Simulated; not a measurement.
**interstitial O in Si: molecular dynamics**

Aim: see whether the interstitial stays in its void or moves on. The start is relaxed first. Runs: 300 steps of 1 fs under a Nosé-Hoover thermostat at 1200 K; 180 steps of 1 fs under a Langevin thermostat at 1680 K. The host cell (diamond) has 16 atoms; the extra atom is the last.

Program: an electronic-structure code. Level of theory: DFT PBE, plane waves, PAW, scalar-relativistic, collinear spin. These are calculated values, not measurements.

### 1 The structure to begin with

The cell holds 17 atoms (OSi16): a = 7.679 Å, b = 7.679 Å, c = 7.679 Å, α = 60.00°, β = 60.00°, γ = 60.00°.

Its coordinates follow in the input file.

### 2 Relaxing the start

File input.yaml:

```yaml
crystal:
  lattice:
    - [0.0, 5.43, 5.43]
    - [5.43, 0.0, 5.43]
    - [5.43, 5.43, 0.0]
  atoms:
    - { symbol: Si, position: [0.0, 0.0, 0.0] }
    - { symbol: Si, position: [0.125, 0.125, 0.125] }
    - { symbol: Si, position: [0.0, 0.0, 0.5] }
    - { symbol: Si, position: [0.125, 0.125, 0.625] }
    - { symbol: Si, position: [0.0, 0.5, 0.0] }
    - { symbol: Si, position: [0.125, 0.625, 0.125] }
    - { symbol: Si, position: [0.0, 0.5, 0.5] }
    - { symbol: Si, position: [0.125, 0.625, 0.625] }
    - { symbol: Si, position: [0.5, 0.0, 0.0] }
    - { symbol: Si, position: [0.625, 0.125, 0.125] }
    - { symbol: Si, position: [0.5, 0.0, 0.5] }
    - { symbol: Si, position: [0.625, 0.125, 0.625] }
    - { symbol: Si, position: [0.5, 0.5, 0.0] }
    - { symbol: Si, position: [0.625, 0.625, 0.125] }
    - { symbol: Si, position: [0.5, 0.5, 0.5] }
    - { symbol: Si, position: [0.625, 0.625, 0.625] }
    - { symbol: O, position: [0.8673379, 0.8712515, 0.3809566], spin: 1.0 }
magnetization:
  spin_polarized: true
basis:
  ecutwfc: 420.0
kpoints:
  mp_grid: { grid: [2, 2, 2] }
hamiltonian:
  xc: pbe
  pseudopotentials: { kind: paw, paw: { folder: soft_1 } }
scf:
  occupations: { method: fermi_dirac, width: 0.02 }
  lower_state_search: "off"
relax:
  f_tol: 0.08
  max_steps: 25
  adjacent_minimum: "off"
```

Command:

```bash
$ dft run input.yaml --threads 1 --pin off --max-ram 3072MiB --backend cpu --events-out ev --progress --plain --runs-dir out
```

The program printed (excerpt; [...] marks lines left out):

```text
Warning: RAYON_NUM_THREADS=1 ignored (pool sized by the plan → 1); use --threads N
[...]
Pseudopotentials: kind: paw
Pseudopotential: Si, paw, valence charge 4, recommended cutoff 420 eV (normal), <dir>
Pseudopotential: O, paw, valence charge 6, recommended cutoff 420 eV (normal), <dir>
Functional definition: PBE
[...]
Crystal: 17 atoms, lattice volume = 320.206 Å³
Basis set: ecut = 420 eV, 6231 PW (Γ), exchange–correlation on 108×108×108 points (8 copies of the dense FFT grid, shifted against one another)
Bands: 53, of which v1, the nominal top of the filled ones, is band 35 counted from 1 (34 counted from 0)
Symmetry: 1 space group operations
Space group: P1 (ITA 1), of the structure as read, at distance tolerance 6.8e-5 Å
[...]
spin-set hold released at iteration 10 (site moments contracting): the magnetisation degrees of freedom join the quasi-Newton model from the next iteration; the mixer history was flushed
[...]
relax step   1: F+E_penalty+E_count = -10735.38550073 eV  Δ(F+E_penalty+E_count) = +0.000e0 eV  max|allowed force component| = 4.281e-1 eV/Å  Δτ_max = 0.0000 Å  (14 SCF iters, dr2 threshold 1.00e-4 eV, accepted)
[...]
relax step   4: F+E_penalty+E_count = -10736.17703006 eV  Δ(F+E_penalty+E_count) = -4.423e-1 eV  max|allowed force component| = 1.025e0 eV/Å  Δτ_max = 0.1965 Å  (10 SCF iters, dr2 threshold 1.00e-4 eV, accepted)
[...]
relax step   5: F+E_penalty+E_count = -10736.43069545 eV  Δ(F+E_penalty+E_count) = -2.537e-1 eV  max|allowed force component| = 5.119e-1 eV/Å  Δτ_max = 0.1927 Å  (10 SCF iters, dr2 threshold 1.00e-4 eV, accepted)
[...]
```

### 3 The output, continued: start relaxed

The log, continued:

```text
spin=Collinear: Resta preconditioning applied to the charge; magnetization (m = ρ↑ − ρ↓) channel mixes plain (no charge-response kernel on spin).
relax step   6: F+E_penalty+E_count = -10736.49835346 eV  Δ(F+E_penalty+E_count) = -6.766e-2 eV  max|allowed force component| = 5.403e-1 eV/Å  Δτ_max = 0.1217 Å  (11 SCF iters, dr2 threshold 6.53e-5 eV, accepted)
preconditioner: auto → Resta (q_TF=auto, 2.118 Å⁻¹)  ε∞=5.5  [insulator: Δε(μ)=0.142 eV  Ē_g=8.070 eV  σ=0.020 eV  W_gap=0.94  n_scr=58 (ndim 8)  ℏωp=17.1 eV  f_vac=0.000  D(μ)=0.41/eV (n_scr^D=0)  ε∞_Penn≈5.5]
spin=Collinear: Resta preconditioning applied to the charge; magnetization (m = ρ↑ − ρ↓) channel mixes plain (no charge-response kernel on spin).
the starting moments were not kept: the SCF closed with an absolute magnetisation of 3.1e-4 μB, where they sum to 1 μB in size (1 site). That is at most 0.1 of that sum. Measured as dr2_m measures the in/out step, that magnetisation stands 4.7e-9 eV from none, at or under the dr2_threshold of 7.3e-5 eV: it is no larger than a step whose dr2_m would equal this threshold.
relax step   7: F+E_penalty+E_count = -10736.72462275 eV  Δ(F+E_penalty+E_count) = -2.263e-1 eV  max|allowed force component| = 1.248e0 eV/Å  Δτ_max = 0.2000 Å  (7 SCF iters, dr2 threshold 7.28e-5 eV, accepted)
preconditioner: auto → Resta (q_TF=auto, 2.118 Å⁻¹)  ε∞=5.4  [insulator: Δε(μ)=0.202 eV  Ē_g=8.131 eV  σ=0.020 eV  W_gap=0.99  n_scr=58 (ndim 8)  ℏωp=17.1 eV  f_vac=0.000  D(μ)=0.16/eV (n_scr^D=0)  ε∞_Penn≈5.4]
spin=Collinear: Resta preconditioning applied to the charge; magnetization (m = ρ↑ − ρ↓) channel mixes plain (no charge-response kernel on spin).
the starting moments were not kept: the SCF closed with an absolute magnetisation of 7.4e-5 μB, where they sum to 1 μB in size (1 site). That is at most 0.1 of that sum. Measured as dr2_m measures the in/out step, that magnetisation stands 5.2e-10 eV from none, at or under the dr2_threshold of 1.0e-4 eV: it is no larger than a step whose dr2_m would equal this threshold.
relax step   8: F+E_penalty+E_count = -10737.14299717 eV  Δ(F+E_penalty+E_count) = -4.184e-1 eV  max|allowed force component| = 1.394e0 eV/Å  Δτ_max = 0.1976 Å  (7 SCF iters, dr2 threshold 1.00e-4 eV, accepted)
preconditioner: auto → Resta (q_TF=auto, 2.118 Å⁻¹)  ε∞=5.3  [insulator: Δε(μ)=0.149 eV  Ē_g=8.212 eV  σ=0.020 eV  W_gap=0.95  n_scr=58 (ndim 8)  ℏωp=17.1 eV  f_vac=0.000  D(μ)=0.54/eV (n_scr^D=0)  ε∞_Penn≈5.3]
spin=Collinear: Resta preconditioning applied to the charge; magnetization (m = ρ↑ − ρ↓) channel mixes plain (no charge-response kernel on spin).
the starting moments were not kept: the SCF closed with an absolute magnetisation of 1.5e-4 μB, where they sum to 1 μB in size (1 site). That is at most 0.1 of that sum. Measured as dr2_m measures the in/out step, that magnetisation stands 7.6e-10 eV from none, at or under the dr2_threshold of 1.0e-4 eV: it is no larger than a step whose dr2_m would equal this threshold.
relax step   9: F+E_penalty+E_count = -10737.30434221 eV  Δ(F+E_penalty+E_count) = -1.613e-1 eV  max|allowed force component| = 2.578e0 eV/Å  Δτ_max = 0.1927 Å  (7 SCF iters, dr2 threshold 1.00e-4 eV, accepted)
preconditioner: auto → Resta (q_TF=auto, 2.118 Å⁻¹)  ε∞=5.4  [insulator: Δε(μ)=0.429 eV  Ē_g=8.171 eV  σ=0.020 eV  W_gap=1.00  n_scr=58 (ndim 8)  ℏωp=17.1 eV  f_vac=0.000  D(μ)=0.00/eV (n_scr^D=0)  ε∞_Penn≈5.4]
spin=Collinear: Resta preconditioning applied to the charge; magnetization (m = ρ↑ − ρ↓) channel mixes plain (no charge-response kernel on spin).
the starting moments were not kept: the SCF closed with an absolute magnetisation of 3.9e-5 μB, where they sum to 1 μB in size (1 site). That is at most 0.1 of that sum. Measured as dr2_m measures the in/out step, that magnetisation stands 8.9e-11 eV from none, at or under the dr2_threshold of 1.0e-4 eV: it is no larger than a step whose dr2_m would equal this threshold.
relax step  10: F+E_penalty+E_count = -10738.08288114 eV  Δ(F+E_penalty+E_count) = -7.785e-1 eV  max|allowed force component| = 1.485e0 eV/Å  Δτ_max = 0.2000 Å  (7 SCF iters, dr2 threshold 1.00e-4 eV, accepted)
preconditioner: auto → Resta (q_TF=auto, 2.118 Å⁻¹)  ε∞=5.4  [insulator: Δε(μ)=0.422 eV  Ē_g=8.178 eV  σ=0.020 eV  W_gap=1.00  n_scr=58 (ndim 8)  ℏωp=17.1 eV  f_vac=0.000  D(μ)=0.00/eV (n_scr^D=0)  ε∞_Penn≈5.4]
spin=Collinear: Resta preconditioning applied to the charge; magnetization (m = ρ↑ − ρ↓) channel mixes plain (no charge-response kernel on spin).
the starting moments were not kept: the SCF closed with an absolute magnetisation of 2.3e-5 μB, where they sum to 1 μB in size (1 site). That is at most 0.1 of that sum. Measured as dr2_m measures the in/out step, that magnetisation stands 4.5e-11 eV from none, at or under the dr2_threshold of 1.0e-4 eV: it is no larger than a step whose dr2_m would equal this threshold.
relax step  11: F+E_penalty+E_count = -10738.61214442 eV  Δ(F+E_penalty+E_count) = -5.293e-1 eV  max|allowed force component| = 2.011e0 eV/Å  Δτ_max = 0.1908 Å  (7 SCF iters, dr2 threshold 1.00e-4 eV, accepted)
preconditioner: auto → Resta (q_TF=auto, 2.118 Å⁻¹)  ε∞=5.4  [insulator: Δε(μ)=0.485 eV  Ē_g=8.185 eV  σ=0.020 eV  W_gap=1.00  n_scr=58 (ndim 8)  ℏωp=17.1 eV  f_vac=0.000  D(μ)=0.00/eV (n_scr^D=0)  ε∞_Penn≈5.4]
spin=Collinear: Resta preconditioning applied to the charge; magnetization (m = ρ↑ − ρ↓) channel mixes plain (no charge-response kernel on spin).
the starting moments were not kept: the SCF closed with an absolute magnetisation of 1.6e-4 μB, where they sum to 1 μB in size (1 site). That is at most 0.1 of that sum. Measured as dr2_m measures the in/out step, that magnetisation stands 2.3e-9 eV from none, at or under the dr2_threshold of 1.0e-4 eV: it is no larger than a step whose dr2_m would equal this threshold.
relax step  12: F+E_penalty+E_count = -10738.84851012 eV  Δ(F+E_penalty+E_count) = -2.364e-1 eV  max|allowed force component| = 2.883e-1 eV/Å  Δτ_max = 0.2000 Å  (6 SCF iters, dr2 threshold 1.00e-4 eV, accepted)
preconditioner: auto → Resta (q_TF=auto, 2.118 Å⁻¹)  ε∞=5.4  [insulator: Δε(μ)=0.488 eV  Ē_g=8.171 eV  σ=0.020 eV  W_gap=1.00  n_scr=58 (ndim 8)  ℏωp=17.1 eV  f_vac=0.000  D(μ)=0.00/eV (n_scr^D=0)  ε∞_Penn≈5.4]
spin=Collinear: Resta preconditioning applied to the charge; magnetization (m = ρ↑ − ρ↓) channel mixes plain (no charge-response kernel on spin).
the starting moments were not kept: the SCF closed with an absolute magnetisation of 6.5e-6 μB, where they sum to 1 μB in size (1 site). That is at most 0.1 of that sum. Measured as dr2_m measures the in/out step, that magnetisation stands 5.5e-12 eV from none, at or under the dr2_threshold of 1.0e-7 eV: it is no larger than a step whose dr2_m would equal this threshold.
relax step  13: F+E_penalty+E_count = -10738.86892336 eV  Δ(F+E_penalty+E_count) = -2.041e-2 eV  max|allowed force component| = 8.204e-2 eV/Å  Δτ_max = 0.1329 Å  (8 SCF iters, accepted)
preconditioner: auto → Resta (q_TF=auto, 2.118 Å⁻¹)  ε∞=5.4  [insulator: Δε(μ)=0.496 eV  Ē_g=8.174 eV  σ=0.020 eV  W_gap=1.00  n_scr=58 (ndim 8)  ℏωp=17.1 eV  f_vac=0.000  D(μ)=0.00/eV (n_scr^D=0)  ε∞_Penn≈5.4]
spin=Collinear: Resta preconditioning applied to the charge; magnetization (m = ρ↑ − ρ↓) channel mixes plain (no charge-response kernel on spin).
the starting moments were not kept: the SCF closed with an absolute magnetisation of 1.7e-6 μB, where they sum to 1 μB in size (1 site). That is at most 0.1 of that sum. Measured as dr2_m measures the in/out step, that magnetisation stands 1.3e-13 eV from none, at or under the dr2_threshold of 1.0e-7 eV: it is no larger than a step whose dr2_m would equal this threshold.
relax step  14: F+E_penalty+E_count = -10738.87027058 eV  Δ(F+E_penalty+E_count) = -1.347e-3 eV  max|allowed force component| = 2.999e-2 eV/Å  Δτ_max = 0.0381 Å  (8 SCF iters, accepted)
Magnetization: -0.0000 μB (35.0000 up, 35.0000 down)
Absolute magnetization: 0.0000 μB (∫|ρ↑−ρ↓|, with the PAW one-centre terms)
Spin contamination: 0.0000 ħ² per cell (⟨S²⟩ above its minimum at these occupations)
Per-site moments (μB) at R_I (Å): [(-7.3293347277961734e-9, 0.9688856889084191), (6.389540428713036e-9, 0.9686568947800958), (7.457485771125222e-9, 0.969322224007702), (-1.710634986146031e-9, 0.9556278166504705), (-5.736232150453947e-9, 0.966444022679802), (-9.232796721625268e-9, 0.9553348456750009), (-1.811646390635247e-8, 0.6861814060488913), (1.2183814978882798e-8, 0.9598377632846646), (-6.975592456014283e-9, 0.9688198117564403), (7.629135173846491e-9, 0.9670988352898424), (-8.390567218167442e-9, 0.9607115148975753), (-1.0448749565411495e-8, 0.9697660610197852), (1.4748692157327572e-8, 0.9550438552766618), (-5.1640296128228756e-9, 0.9689430205652805), (3.4972258859062635e-8, 0.9556218469350102), (-2.3434039697311535e-8, 0.6860652640662439), (-3.457915838432443e-8, 0.6860652640662439)]
Free energy (F): -10738.870271 eV
[...]
Harris-Foulkes:  -10738.870271 eV  (|F-HF|=4.42e-10)
Internal energy: -10738.870270 eV  (E = F + TS)
E sigma→0 (E₀):  -10738.870270 eV
Entropy (-TS):   -0.000001 eV (-0.000 meV/atom)
Fermi energy:    6.594331 eV
--- Per-component energies (eV) ---
  E_band       = 65.895843
  E_kinetic    = 831.216929
  E_local      = -990.822872  (includes V_loc(G=0)·N_el)
  E_nonlocal   = 417.855724
  E_hartree    = 368.222595
  E_xc         = -976.943991
  E_vxc        = -858.151549  (∫ρ·V_xc dr)
  E_paw        = -8349.574663  (= ΣΔE_a)
  E_vpaw       = -70.648992  (= ΣTr[D̂ρ^β])
  E_aug_tail   = 0.001387  (compensation charges beyond the density's cutoff)
  E_ewald      = -2038.825379
  E_smearing   = -0.000001  (= −TS)
  E_closure    = -0.000000  (closes the sum)
  Σ components = -10738.870271   (vs F -10738.870271, Δ=0.00e0)
--- Forces (eV/Å), atoms counted from 1 ---
  atom   1  Si     0.00268158     0.00934657    -0.01012367
  atom   2  Si    -0.00828017    -0.00091640     0.00414486
  atom   3  Si     0.01630130     0.00190772     0.00136916
  atom   4  Si    -0.00017455     0.00404856     0.00274707
  atom   5  Si     0.00936143     0.00379762    -0.01187204
  atom   6  Si    -0.01526757     0.01620732     0.01455418
  atom   7  Si    -0.01873798    -0.02147226    -0.01394416
  atom   8  Si    -0.00540477    -0.00079101     0.00530651
  atom   9  Si    -0.00002520    -0.00107014     0.00450063
  atom  10  Si     0.00384968    -0.01929438    -0.00116485
  atom  11  Si    -0.00188925     0.01323363    -0.00222797
  atom  12  Si     0.00226219    -0.00375116     0.00087058
  atom  13  Si    -0.01168015     0.01774167     0.00765998
  atom  14  Si    -0.00569323    -0.00687572     0.00475476
  atom  15  Si    -0.00556956     0.00787708     0.00715074
  atom  16  Si     0.00827740    -0.02024899    -0.00144593
  atom  17  O      0.02998578     0.00026368    -0.01228135
  max |Σ_I F_I| component: 3.78e-6 eV/Å
--- Relaxed structure (14 steps of the walk, 14 accepted, 0 SCFs on fresh bases) ---
  F+E_penalty+E_count = -10738.87027058 eV   max|allowed force component| = 2.999e-2 eV/Å
  atoms:
    - { symbol: Si, position: [-0.01228316283332421, 0.006263929961108637, 0.005681644659641506] }
    - { symbol: Si, position: [0.12843775761187975, 0.12827802859593207, 0.11711607144439093] }
    - { symbol: Si, position: [0.00356361066700258, -0.0005111305890071818, 0.4918651818283908] }
    - { symbol: Si, position: [0.07787596825990828, 0.15629854498357332, 0.6322043173056218] }
    - { symbol: Si, position: [0.01883036370558322, 0.5023642506054825, -0.021944534122269876] }
    - { symbol: Si, position: [0.13029774988732074, 0.6302575794828373, 0.11208743537860205] }
    - { symbol: Si, position: [0.05132226772669812, 0.5124128139268653, 0.47734897199593623] }
    - { symbol: Si, position: [0.18213387176168222, 0.6246061473884497, 0.605252967346868] }
    - { symbol: Si, position: [0.5029787244821058, 0.00600106695689312, -0.01311621384593925] }
    - { symbol: Si, position: [0.6123131596702748, 0.13191314402897666, 0.12581551351595383] }
    - { symbol: Si, position: [0.44942467478818493, 0.04367763428508756, 0.49883046309968493] }
    - { symbol: Si, position: [0.6277646670306426, 0.1273213631717388, 0.6119615291988435] }
    - { symbol: Si, position: [0.49970796037458576, 0.5055900311664778, -0.008404695966871989] }
    - { symbol: Si, position: [0.643238927557092, 0.631800770978191, 0.09795475999451297] }
    - { symbol: Si, position: [0.5535108443003247, 0.49876616314780464, 0.47144481238522595] }
    - { symbol: Si, position: [0.5817900499043085, 0.6724635096494878, 0.6260485401999377] }
    - { symbol: O, position: [0.8164304651057313, 0.6937476522601009, 0.5508098355814718] }
```

Wall time 1.8 min (1 thread of Intel Xeon 6975P-C (Granite Rapids), shared host); peak memory 0.73 GiB.

Relaxation path:

```
step  energy from step 1 (eV/cell)  largest force component (eV/Å)
   1                        0.0000                          0.4281
   2                       -0.0768                          0.3414
   3                       -0.3492                          1.5596
   4                       -0.7915                          1.0253
   5                       -1.0452                          0.5119
   6                       -1.1129                          0.5403
   7                       -1.3391                          1.2484
   8                       -1.7575                          1.3945
   9                       -1.9188                          2.5783
  10                       -2.6974                          1.4846
  11                       -3.2266                          2.0109
  12                       -3.4630                          0.2883
  13                       -3.4834                          0.0820
  14                       -3.4848                          0.0300
```

Step 1 is the start.

The atom that moved most is O17, by 1.40 Å.

### 4 Run 1

300 steps of 1 fs under a Nosé-Hoover thermostat at 1200 K, from the relaxed start.

File input.yaml:

```yaml
crystal:
  lattice:
    - [0.0, 5.43, 5.43]
    - [5.43, 0.0, 5.43]
    - [5.43, 5.43, 0.0]
  atoms:
    - { symbol: Si, position: [-0.01228316, 0.00626393, 0.00568164] }
    - { symbol: Si, position: [0.12843776, 0.12827803, 0.11711607] }
    - { symbol: Si, position: [0.00356361, -0.00051113, 0.49186518] }
    - { symbol: Si, position: [0.07787597, 0.15629854, 0.63220432] }
    - { symbol: Si, position: [0.01883036, 0.50236425, -0.02194453] }
    - { symbol: Si, position: [0.13029775, 0.63025758, 0.11208744] }
    - { symbol: Si, position: [0.05132227, 0.51241281, 0.47734897] }
    - { symbol: Si, position: [0.18213387, 0.62460615, 0.60525297] }
    - { symbol: Si, position: [0.50297872, 0.00600107, -0.01311621] }
    - { symbol: Si, position: [0.61231316, 0.13191314, 0.12581551] }
    - { symbol: Si, position: [0.44942467, 0.04367763, 0.49883046] }
    - { symbol: Si, position: [0.62776467, 0.12732136, 0.61196153] }
    - { symbol: Si, position: [0.49970796, 0.50559003, -0.0084047] }
    - { symbol: Si, position: [0.64323893, 0.63180077, 0.09795476] }
    - { symbol: Si, position: [0.55351084, 0.49876616, 0.47144481] }
    - { symbol: Si, position: [0.58179005, 0.67246351, 0.62604854] }
    - { symbol: O, position: [0.81643047, 0.69374765, 0.55080984] }
magnetization:
  spin_polarized: true
basis:
  ecutwfc: 420.0
kpoints:
  mp_grid: { grid: [2, 2, 2] }
hamiltonian:
  xc: pbe
  pseudopotentials: { kind: paw, paw: { folder: soft_1 } }
scf:
  occupations: { method: fermi_dirac, width: 0.02 }
  lower_state_search: "off"
md:
  timestep: 1
  n_steps: 300
  ensemble: nvt_nose_hoover
  temperature: 1200.0
  initial_velocities: maxwell_boltzmann
  seed: 544182
  nose_hoover: { tau: 50.0, chain_length: 3 }
```

Command:

```bash
$ dft run input.yaml --threads 1 --pin off --max-ram 3072MiB --backend cpu --events-out ev --progress --plain --runs-dir out
```

The program printed (excerpt; [...] marks lines left out):

```text
Warning: md: disabling space-group detection — thermal motion breaks the input geometry's symmetry, so no spatial operation reduces the k-mesh or symmetrises the density; time reversal is kept, so that k and −k are solved as one point where they differ and the mesh holds both, and exact [...]
Warning: RAYON_NUM_THREADS=1 ignored (pool sized by the plan → 1); use --threads N
[...]
[... 4 set-up lines as earlier in the session ...]
[...]
md step     6: t =     6.00 fs  T =   909.2 K  F+E_penalty+E_count = -10738.26541602 eV  E_kin = 1.880307 eV  conserved = -10736.38646195 eV  (6 SCF iters)
[...]
md step     9: t =     9.00 fs  T =   681.1 K  F+E_penalty+E_count = -10737.78862884 eV  E_kin = 1.408566 eV  conserved = -10736.38520898 eV  (6 SCF iters)
[...]
md step    11: t =    11.00 fs  T =   561.9 K  F+E_penalty+E_count = -10737.53802071 eV  E_kin = 1.162170 eV  conserved = -10736.38511770 eV  (6 SCF iters)
md step    12: t =    12.00 fs  T =   515.1 K  F+E_penalty+E_count = -10737.43875580 eV  E_kin = 1.065325 eV  conserved = -10736.38520178 eV  (6 SCF iters)
```

### 5 More of the same log: dynamics from the start

Output, continued (excerpt; [...] marks lines left out):

```text
md step    13: t =    13.00 fs  T =   476.1 K  F+E_penalty+E_count = -10737.35534152 eV  E_kin = 0.984602 eV  conserved = -10736.38529503 eV  (6 SCF iters)
[...]
md step    29: t =    29.00 fs  T =   705.1 K  F+E_penalty+E_count = -10737.71154366 eV  E_kin = 1.458298 eV  conserved = -10736.38608757 eV  (6 SCF iters)
[...]
  atom   4  Si    -0.13416378    -0.74312081     1.77462207
  atom   5  Si    -0.87461950    -0.18070037     0.14060545
  atom   6  Si    -0.02909247     0.05390557     1.30844102
  atom   7  Si    -1.04965789    -2.17722225    -2.87522287
  atom   8  Si     1.42886324     2.07442007     1.07202276
[...]
--- MD trajectory: 300 steps, t = 0.0 → 300.0 fs ---
  final state: T = 1264.4 K   F+E_penalty+E_count = -10735.32140804 eV   E_kin = 2.614976 eV
  conserved energy: peak-to-peak 8.461e-3 eV (4.977e-4 eV/atom) over 300.0 fs
```

It took 16 min on 1 thread of Intel Xeon 6975P-C (Granite Rapids), shared host; peak memory 0.69 GiB.

(Continued in part 2 of 3.)
